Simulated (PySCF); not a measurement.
# C5H6O3: a tour of settings, part 2 of 2

PySCF 2.14.0. Atoms count from 0.

## Step 5: Ultraviolet spectrum: BHandHLYP/6-311G**

The job: settings as JSON, then the geometry in Å.

```
{"job": {"kind": "uv", "xc": "BHandHLYP", "basis": "6-311G**", "nstates": 25, "ntriplets": 0, "tda": true, "grid": 4, "scf": {"damp": 0.2}}, "charge": 0, "multiplicity": 1}
O      2.643347     0.441220     1.007201
C      2.511114    -0.549276     0.356051
O      1.404042    -1.000263    -0.226442
C      0.216803    -0.315578    -0.133103
C     -0.112368     0.823094     0.461926
C     -1.564828     1.081675     0.220288
O     -2.035544    -0.013711    -0.558330
C     -0.981276    -0.916716    -0.819360
H      3.319904    -1.265581     0.133404
H      0.510619     1.485142     1.029144
H     -1.727895     2.017634    -0.331433
H     -2.135465     1.133199     1.157346
H     -1.225580    -1.909009    -0.416425
H     -0.823550    -1.012303    -1.902433
```

Method: TDA BHandHLYP/6-311G**, vertical, gas phase, core orbitals frozen in the response.

Output:

```text
damping 0.20 in the first 6 cycles
final grid: 322072 points
cycle   1  E = -419.4552244104  dE =  1.847e+00  |g| = 9.936e-01  |ddm| = 3.154e+00
cycle   2  E = -419.4965892502  dE = -4.136e-02  |g| = 9.173e-01  |ddm| = 1.043e+00
cycle   3  E = -419.5196712420  dE = -2.308e-02  |g| = 8.546e-01  |ddm| = 9.482e-01
cycle   4  E = -419.5094273515  dE =  1.024e-02  |g| = 8.688e-01  |ddm| = 9.184e-01
cycle   5  E = -419.5105315952  dE = -1.104e-03  |g| = 8.809e-01  |ddm| = 9.540e-01
cycle   6  E = -419.2552843986  dE =  2.552e-01  |g| = 1.450e+00  |ddm| = 1.312e+00
cycle   7  E = -418.8463897554  dE =  4.089e-01  |g| = 2.146e+00  |ddm| = 1.984e+00
cycle   8  E = -419.6387990495  dE = -7.924e-01  |g| = 1.937e-01  |ddm| = 1.180e+00
cycle   9  E = -419.6430118578  dE = -4.213e-03  |g| = 1.171e-01  |ddm| = 1.469e-01
cycle  10  E = -419.6454270298  dE = -2.415e-03  |g| = 1.035e-02  |ddm| = 7.015e-02
cycle  11  E = -419.6454485381  dE = -2.151e-05  |g| = 4.897e-03  |ddm| = 1.179e-02
cycle  12  E = -419.6454540578  dE = -5.520e-06  |g| = 1.218e-03  |ddm| = 3.903e-03
cycle  13  E = -419.6454544148  dE = -3.570e-07  |g| = 3.614e-04  |ddm| = 1.124e-03
cycle  14  E = -419.6454544510  dE = -3.614e-08  |g| = 7.595e-05  |ddm| = 3.846e-04
cycle  15  E = -419.6454544526  dE = -1.636e-09  |g| = 3.579e-05  |ddm| = 9.581e-05
cycle  16  E = -419.6454544530  dE = -3.376e-10  |g| = 7.249e-06  |ddm| = 3.493e-05
converged SCF energy = -419.6454544530

Static polarisability (au): isotropic 57.903, principal 38.328 61.587 73.794

Singlet excitations
state   eV       nm        f      main configurations
  1   5.9985    206.7   0.00233   H-2->L 0.85, H-2->L+2 0.11
  2   6.4982    190.8   0.19535   H->L 0.95
  3   7.6750    161.5   0.03615   H->L+1 0.88
  4   7.6826    161.4   0.07687   H-1->L 0.60, H->L+2 0.31
  5   8.2469    150.3   0.01318   H->L+4 0.45, H->L+6 0.36
  6   8.2688    149.9   0.18835   H->L+2 0.60, H-1->L 0.28
  7   8.6681    143.0   0.00080   H-3->L 0.69, H-3->L+2 0.12, H-6->L 0.10
  8   8.7182    142.2   0.00178   H->L+6 0.30, H->L+4 0.29, H->L+3 0.14
  9   8.9220    139.0   0.00768   H->L+3 0.52, H-1->L+1 0.31
 10   8.9827    138.0   0.01543   H-1->L+1 0.32, H->L+3 0.24, H->L+4 0.16
 11   9.3065    133.2   0.00167   H-2->L+2 0.55, H-5->L 0.17, H-2->L 0.10
 12   9.3908    132.0   0.07953   H->L+5 0.93
 13   9.4082    131.8   0.00950   H-1->L+4 0.24, H-1->L+1 0.23, H-1->L+6 0.22
 14   9.4635    131.0   0.00984   H-1->L+2 0.85
 15   9.5964    129.2   0.00047   H-6->L 0.45, H-3->L+2 0.18, H-8->L 0.10
 16   9.6325    128.7   0.02280   H->L+7 0.51, H-1->L+6 0.15, H-1->L+7 0.12
 17   9.7863    126.7   0.17242   H-4->L 0.41, H->L+8 0.29, H-2->L+3 0.16
 18   9.9316    124.8   0.04019   H->L+8 0.67, H-4->L 0.16, H-2->L+3 0.09
 19  10.1130    122.6   0.00080   H-1->L+4 0.60, H-1->L+6 0.22
 20  10.2137    121.4   0.21423   H-2->L+3 0.65, H-4->L 0.20
 21  10.2821    120.6   0.00208   H-5->L 0.51, H-2->L+2 0.28
 22  10.3976    119.2   0.00266   H->L+9 0.61, H-1->L+3 0.08
 23  10.4916    118.2   0.00016   H-3->L+2 0.35, H-3->L 0.17, H-6->L 0.15
 24  10.4944    118.1   0.00052   H-3->L+1 0.88
 25  10.5883    117.1   0.00058   H-1->L+3 0.70, H->L+9 0.10
```

Run time: 57 s. Hardware: 1 thread of Arm Neoverse V2, shared host; peak memory 0.91 GiB.

In short: HOMO -7.99 eV, LUMO 0.70 eV; lowest singlet 6.00 eV.

## Step 6: Nuclear shieldings: PBE0/6-31++G**

Same as in step 5 but for these lines:

```diff
@@ -1,2 +1,2 @@
-{"job": {"kind": "uv", "xc": "BHandHLYP", "basis": "6-311G**", "nstates": 25, "ntriplets": 0, "tda": true, "grid": 4, "scf": {"damp": 0.2}}, "charge": 0, "multiplicity": 1}
+{"job": {"kind": "nmr", "xc": "PBE0", "basis": "6-31++G**", "pop": true}, "charge": 0, "multiplicity": 1}
 O      2.643347     0.441220     1.007201
```

Method: GIAO PBE0/6-31++G** NMR shielding, non-relativistic, gas phase.

Output:

```text
coarse grid: 12408 points
cycle   1  E = -419.2263571079  dE =  1.608e+00  |g| = 9.134e-01  |ddm| = 4.451e+00
cycle   2  E = -418.8042929965  dE =  4.221e-01  |g| = 1.731e+00  |ddm| = 3.404e+00
cycle   3  E = -419.3787317772  dE = -5.744e-01  |g| = 2.768e-01  |ddm| = 2.438e+00
cycle   4  E = -419.3923197555  dE = -1.359e-02  |g| = 9.291e-02  |ddm| = 4.462e-01
cycle   5  E = -419.3938304786  dE = -1.511e-03  |g| = 1.876e-02  |ddm| = 1.083e-01
cycle   6  E = -419.3938963952  dE = -6.592e-05  |g| = 8.471e-03  |ddm| = 4.531e-02
cycle   7  E = -419.3939138428  dE = -1.745e-05  |g| = 1.961e-03  |ddm| = 1.945e-02
cycle   8  E = -419.3939147077  dE = -8.649e-07  |g| = 5.278e-04  |ddm| = 4.597e-03
final grid: 121896 points
cycle   9  E = -419.3236044947  dE = -1.354e-05  |g| = 1.331e-02  |ddm| = 1.319e-01
cycle  10  E = -419.3235606223  dE =  4.387e-05  |g| = 2.038e-02  |ddm| = 4.086e-02
cycle  11  E = -419.3236385809  dE = -7.796e-05  |g| = 1.870e-03  |ddm| = 2.522e-02
cycle  12  E = -419.3236392546  dE = -6.737e-07  |g| = 4.787e-04  |ddm| = 3.022e-03
cycle  13  E = -419.3236392955  dE = -4.091e-08  |g| = 1.438e-04  |ddm| = 8.478e-04
cycle  14  E = -419.3236392997  dE = -4.232e-09  |g| = 4.617e-05  |ddm| = 3.316e-04
cycle  15  E = -419.3236393002  dE = -4.655e-10  |g| = 1.636e-05  |ddm| = 9.822e-05
converged SCF energy = -419.3236393002

GIAO shielding tensors (ppm)
atom      isotropic    diamagn.    paramagn.     s11        s22        s33       span
  0 O      -69.483     389.067    -458.551   -348.579   -165.709    305.838    654.418
  1 C       46.072     245.879    -199.807    -46.958     89.528     95.646    142.604
  2 O      125.546     407.468    -281.922    -51.855    161.896    266.598    318.453
  3 C       55.931     250.184    -194.254    -28.053     96.595     99.250    127.303
  4 C       89.025     261.985    -172.960     13.283     95.249    158.543    145.261
  5 C      121.732     245.296    -123.564     82.514    112.067    170.616     88.102
  6 O      327.976     383.226     -55.250    255.260    334.437    394.232    138.972
  7 C      124.155     246.950    -122.795     89.064    112.920    170.482     81.418
  8 H       23.457      25.196      -1.739     18.721     23.653     27.997      9.276
  9 H       25.148      28.665      -3.517     21.644     25.631     28.169      6.525
 10 H       26.598      29.593      -2.995     22.569     25.520     31.704      9.135
 11 H       26.594      29.596      -3.002     22.571     25.511     31.702      9.131
 12 H       26.783      30.396      -3.612     22.887     26.014     31.449      8.563
 13 H       26.778      30.383      -3.605     22.874     26.019     31.440      8.566
```

It took 22 s on 1 thread of Arm Neoverse V2, shared host; peak memory 0.91 GiB.

Shifts follow as δ = σ(reference) − σ, with reference shieldings (ppm) from runs at the same level and on the same kind of geometry: 1H TMS 31.85, 13C TMS 198.5, 17O H2O 338.1. The references are single molecules in the gas phase, so shifts against H2O, NH3, PH3, H3PO4 or CFCl3 are not on the usual liquid scales and can be off by tens of ppm. Atoms listed in one row are averaged.

```csv
atoms,environment,σ (ppm),δ (ppm)
C1,ester carbonyl carbon,46.1,152.4
C3,alkene carbon bearing oxygen,55.9,142.5
C4,β carbon of an enol-ether or enamine type C=C,89.0,109.4
C5,allylic sp3 CH2 bonded to O,121.7,76.7
C7,allylic sp3 CH2 bonded to O,124.2,74.3
H8,hydrogen on an ester carbonyl carbon,23.46,8.39
H9,hydrogen on a β carbon of an enol-ether or enamine type C=C,25.15,6.70
"H10, H11",hydrogen on an allylic sp3 CH2 bonded to O,26.60,5.26
"H12, H13",hydrogen on an allylic sp3 CH2 bonded to O,26.78,5.07
O0,ester carbonyl oxygen,-69.5,407.6
O2,ester alkoxy oxygen,125.5,212.5
O6,ether oxygen,328.0,10.1
```

Charges from the same density, by scheme (e):

```csv
atoms,IAO,Hirshfeld,ESP fit
O0,-0.43,-0.23,-0.52
C1,0.41,0.18,0.63
O2,-0.30,-0.09,-0.50
C3,0.16,0.06,0.48
C4,-0.22,-0.08,-0.43
C5,-0.05,0.00,0.06
O6,-0.41,-0.16,-0.41
C7,-0.06,-0.01,0.08
```

Mulliken charges and Mayer bond orders break down with diffuse functions, so they are left out here.

With diffuse functions Mulliken charges and Mayer bond orders lose their meaning; the other schemes are steadier.

Ring of atoms C3, C4, C5, O6, C7: NICS(0) -5.9, NICS(1) -1.7, NICS(1)zz -2.8 ppm (means of both faces).

## Step 7: Side by side: spin-spin couplings

Couplings (Hz), each a mean over the pairs like the one named, with basis size and wall time:

```csv
run,C1–H8,C4–H9,C7–H12,C5–H10,C3–C4,C3–C7,O2–H8,functions,time
PBE0/Sadlej pVTZ,214.1,162.6,134.1,133.8,83.1,50.5,-42.5,246,49 s
BHandHLYP/6-31G,240.8,194.2,179.2,176.1,109.7,70.8,-41.9,84,9.3 s
```

## Step 8: Comparing the runs: electronic excitations

Excitations and ground-state properties, with basis size and wall time:

```csv
run,lowest singlet (eV),brightest (eV),f,gap (eV),α (Å³),μ (D),functions,time
"HSE06/6-311+G(2d,p)",5.21,6.80,0.098,5.40,9.92,1.05,252,73 s
BHandHLYP/6-311G**,6.00,10.21,0.214,8.69,8.58,1.24,180,57 s
```

## Step 9: Summary of results

What follows sums up all 2 parts.

```
                                                               quantity                                value
                       largest coupling of the table (PBE0/Sadlej pVTZ)              1J(C,H) C1–H8, 214.1 Hz
                                   lowest singlet (HSE06/6-311+G(2d,p))          5.21 eV (238 nm), f = 0.076
                               brightest single state of those computed          state 6, 6.80 eV, f = 0.098
                                                         lowest triplet                              4.07 eV
                                13C shifts against TMS (PBE0/6-31++G**)  152.4, 142.5, 109.4, 76.7, 74.3 ppm
1H shifts against TMS (PBE0/6-31++G**, means over atoms taken as alike)           8.39, 6.70, 5.26, 5.07 ppm
                                17O shifts against H2O (PBE0/6-31++G**)               407.6, 212.5, 10.1 ppm
                                range of J(C1,H8), mean over like pairs                    214.1 to 240.8 Hz
                                            range of the lowest singlet                      5.21 to 6.00 eV
```

Single values in the summary come from the first run of each kind that ended normally (PBE0/Sadlej pVTZ; HSE06/6-311+G(2d,p); PBE0/6-31++G**), which need not be the best level. In the run at PBE0/Sadlej pVTZ, the largest coupling of the table is C1–H8, 214.1 Hz, of which the Fermi-contact term gives 213.7 Hz. Couplings across rotatable bonds belong to this one conformer; where others are populated, the observed values are averages. The lowest singlet, at 5.21 eV, is HOMO→LUMO 0.98 and is bright; of the 6 states computed, the strongest absorption comes from state 6 at 6.80 eV (the last computed, so partners may be missing). The lowest triplet lies 1.14 eV below the lowest singlet (triplets in Tamm-Dancoff, singlets in full TDDFT). States above −ε(HOMO) lie where TDDFT describes them poorly and they hang on the basis; the brightest is among them. At PBE0/6-31++G**: The widest tensor belongs to O0: span 654 ppm, with a paramagnetic part of -459 ppm. The coupling C1–H8, as a mean over pairs of its kind, runs from 214.1 Hz (PBE0/Sadlej pVTZ) to 240.8 Hz (BHandHLYP/6-31G). The lowest singlet runs from 5.21 eV (HSE06/6-311+G(2d,p)) to 6.00 eV (BHandHLYP/6-311G**), while the orbital gap spans 5.40 to 8.69 eV. The lowest state need not be the same one in every run. The runs solved for a few states only, so the brightest column depends on that window. Couplings from bases without tight functions are rough.
